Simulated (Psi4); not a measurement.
**UB3LYP/6-31G(d) (Cartesian functions) run of C2H2ClSi (SMILES C#C[SiH]Cl)**

What is the vertical electron affinity of C2H2ClSi at UB3LYP/6-31G* (Cartesian functions)? 

Program for the calculation: Psi4 1.11.

2 further runs of the same task are left out: 2 set aside as unsound or not needed.

## (1) The molecule

C2H2ClSi has 6 atoms, charge 0, and is taken as a doublet. As SMILES, `C#C[SiH]Cl`. The shape is that of a PBE0-D4/def2-TZVP optimisation.

Bond lengths: C1–C2 1.209 Å, C2–Si3 1.803 Å, Si3–Cl4 2.050 Å, C1–H5 1.066 Å, Si3–H6 1.483 Å. Angles: C1–C2–Si3 173.7°, C2–Si3–Cl4 110.6°, C2–C1–H5 179.1°, C2–Si3–H6 111.0°, Cl4–Si3–H6 109.1°.

## (2) Energy and gradient at UB3LYP/6-31G(d) (Cartesian functions)

calc.in reads:

```
memory 1600 MB

molecule {
  0 2
  C      0.714800     0.643200    -1.492400
  C      0.338800     0.173700    -0.443400
  Si    -0.056100    -0.632400     1.120600
  Cl    -1.813800    -1.676600     0.970900
  H      1.032800     1.066900    -2.417800
  H     -0.174500     0.361200     2.215700
  symmetry c1
  no_reorient
  no_com
}

set reference uks
set puream false
set e_convergence 1e-09
set d_convergence 1e-08
set scf_type pk
set dft_radial_points 99
set dft_spherical_points 590
set maxiter 200

energy_value, wavefunction = gradient("b3lyp/6-31G*", return_wfn=True)
```

On the command line:

```bash
$ psi4 -i calc.in -o calc.out -n 1
```

calc.out:

```text
[...]
  Running in c1 symmetry.
[...]
  Nuclear repulsion =  164.545353785320231
[...]
  Multiplicity = 2
[...]
  Nalpha       = 23
  Nbeta        = 22
[...]
    Number of basis functions: 72
[...]
   @UKS iter   1:  -826.82489889644398   -2.81488e-01   8.21440e-03 ADIIS/DIIS
[...]
   @UKS iter  16:  -827.03937264612307   -5.22959e-12   4.50871e-09 DIIS
[...]
   @S^2 Observed:                7.541478192E-01
[...]
    Orbital Energies [Eh]
    ---------------------
    Alpha Occupied:
       1A   -101.544555     2A    -66.185459     3A    -10.217004
       4A    -10.194262     5A     -9.463697     6A     -7.225157
       7A     -7.219479     8A     -7.218437     9A     -5.332793
      10A     -3.693900    11A     -3.691538    12A     -3.688912
      13A     -0.837744    14A     -0.764220    15A     -0.590624
      16A     -0.533648    17A     -0.427905    18A     -0.403949
      19A     -0.357316    20A     -0.330153    21A     -0.312869
      22A     -0.302440    23A     -0.220836
    Alpha Virtual:
      24A     -0.030742    25A      0.005362    26A      0.059472
[...]
  @UKS Final Energy:  -827.03937264612307
   => Energetics <=
    Nuclear Repulsion Energy =            164.5453537853202306
    One-Electron Energy =               -1467.0739819615851047
    Two-Electron Energy =                 524.4362751904384368
    DFT Exchange-Correlation Energy =     -48.9470196602966112
    Empirical Dispersion Energy =           0.0000000000000000
    VV10 Nonlocal Energy =                  0.0000000000000000
    Total Energy =                       -827.0393726461230699
[...]
 Multipole Moments:
 ------------------------------------------------------------------------------------
     Multipole            Electronic (a.u.)      Nuclear  (a.u.)        Total (a.u.)
 ------------------------------------------------------------------------------------
 L = 1.  Multiply by 2.5417464519 to convert [e a0] to [Debye]
 Dipole X            :         46.7551846          -46.1850955            0.5700892
 Dipole Y            :         59.0784759          -58.6312097            0.4472662
 Dipole Z            :        -38.7965203           38.5065713           -0.2899490
 Magnitude           :                                                    0.7804608
[...]
  -Total Gradient:
     Atom            X                  Y                   Z
    ------   -----------------  -----------------  -----------------
       1       -0.005461475187    -0.006088910626     0.014236106432
       2        0.004534352750     0.005155938874    -0.013338076459
       3       -0.009353805778    -0.003367328390    -0.001374294904
       4        0.010024944278     0.005882655325     0.000087452011
       5       -0.000234360005    -0.000725916394     0.001281500545
       6        0.000493927318    -0.000852615476    -0.000893973165
[...]
```

It took 16 s on 1 thread of AMD EPYC 9R45 (Zen 5), shared host; peak memory 0.82 GiB.

## (3) The singlet anion: the energy at B3LYP/6-31G(d) (Cartesian functions)

input.in reads:

```
memory 1600 MB

molecule molecule1 {
  -1 1
  C      0.714800     0.643200    -1.492400
  C      0.338800     0.173700    -0.443400
  Si    -0.056100    -0.632400     1.120600
  Cl    -1.813800    -1.676600     0.970900
  H      1.032800     1.066900    -2.417800
  H     -0.174500     0.361200     2.215700
  units angstrom
  symmetry c1
}

set {
  basis 6-31G*
  reference rks
  puream false
  e_convergence 1e-09
  d_convergence 1e-08
  scf_type pk
  dft_radial_points 99
  dft_spherical_points 590
}

e, wfn = energy("b3lyp", return_wfn=True)
```

On the command line:

```bash
$ psi4 -n 1 input.in input.out
```

input.out:

```text
[...]
  Running in c1 symmetry.
[...]
  Nuclear repulsion =  164.545353785320231
[...]
  Multiplicity = 1
[...]
  Nalpha       = 23
  Nbeta        = 23
[...]
    Number of basis functions: 72
[...]
   @RKS iter   1:  -826.76987994843432   -2.26469e-01   9.54719e-03 ADIIS/DIIS
[...]
   @RKS iter  12:  -827.07686809175027   -6.25278e-12   4.38905e-09 DIIS
[...]
    Orbital Energies [Eh]
    ---------------------
    Doubly Occupied:
       1A   -101.337393     2A    -65.916318     3A     -9.997113
       4A     -9.990407     5A     -9.256931     6A     -7.017719
       7A     -7.012760     8A     -7.011897     9A     -5.066010
      10A     -3.427169    11A     -3.423913    12A     -3.420569
      13A     -0.630002    14A     -0.555834    15A     -0.380022
      16A     -0.318604    17A     -0.211580    18A     -0.186694
      19A     -0.148427    20A     -0.128566    21A     -0.104109
      22A     -0.100323    23A      0.043919
[...]
  @RKS Final Energy:  -827.07686809175027
   => Energetics <=
    Nuclear Repulsion Energy =            164.5453537853202306
    One-Electron Energy =               -1476.9932814012045128
    Two-Electron Energy =                 534.5418915938154214
    DFT Exchange-Correlation Energy =     -49.1708320696814170
    Empirical Dispersion Energy =           0.0000000000000000
    VV10 Nonlocal Energy =                  0.0000000000000000
    Total Energy =                       -827.0768680917502707
[...]
 Multipole Moments:
 ------------------------------------------------------------------------------------
     Multipole            Electronic (a.u.)      Nuclear  (a.u.)        Total (a.u.)
 ------------------------------------------------------------------------------------
 L = 1.  Multiply by 2.5417464519 to convert [e a0] to [Debye]
 Dipole X            :         -3.7598019            3.0317662           -0.7280357
 Dipole Y            :         -3.2994291            3.5776988            0.2782697
 Dipole Z            :          0.9120870           -1.5156697           -0.6035827
 Magnitude           :                                                    0.9857901
[...]
```

Wall time 7.2 s (1 thread of AMD EPYC 9R45 (Zen 5), shared host); peak memory 0.82 GiB.

## (4) Results

At UB3LYP/6-31G* (Cartesian functions):

| quantity | value |
| --- | --- |
| doublet C2H2ClSi: total energy | -827.03937 Eh |
| doublet C2H2ClSi: dipole moment | 1.98 D |
| doublet C2H2ClSi: HOMO energy (highest over α and β) | -6.01 eV |
| doublet C2H2ClSi: LUMO energy (lowest over α and β) | -3.18 eV |
| doublet C2H2ClSi: ⟨S²⟩ | 0.754 |
| doublet C2H2ClSi: largest force on an atom | 0.844 eV/Å |
| singlet anion: total energy | -827.07687 Eh |
| singlet anion: HOMO energy | 1.20 eV |
| singlet anion: LUMO energy | 4.90 eV |
| singlet anion: HOMO–LUMO gap (to an unbound level, set by the basis) | 3.70 eV |
| vertical electron affinity (to the singlet anion) | 1.020 eV |

In words: At fixed nuclei the extra electron is bound by 1.02 eV (98 kJ/mol). The basis has no diffuse functions, so the error can be as large as this value. The largest force (doublet C2H2ClSi) is 0.84 eV/Å: the shape isn't a stationary point for this species at this level. The HOMO (singlet anion) lies at positive energy, 1.20 eV; only total energies tell whether the electron is bound.
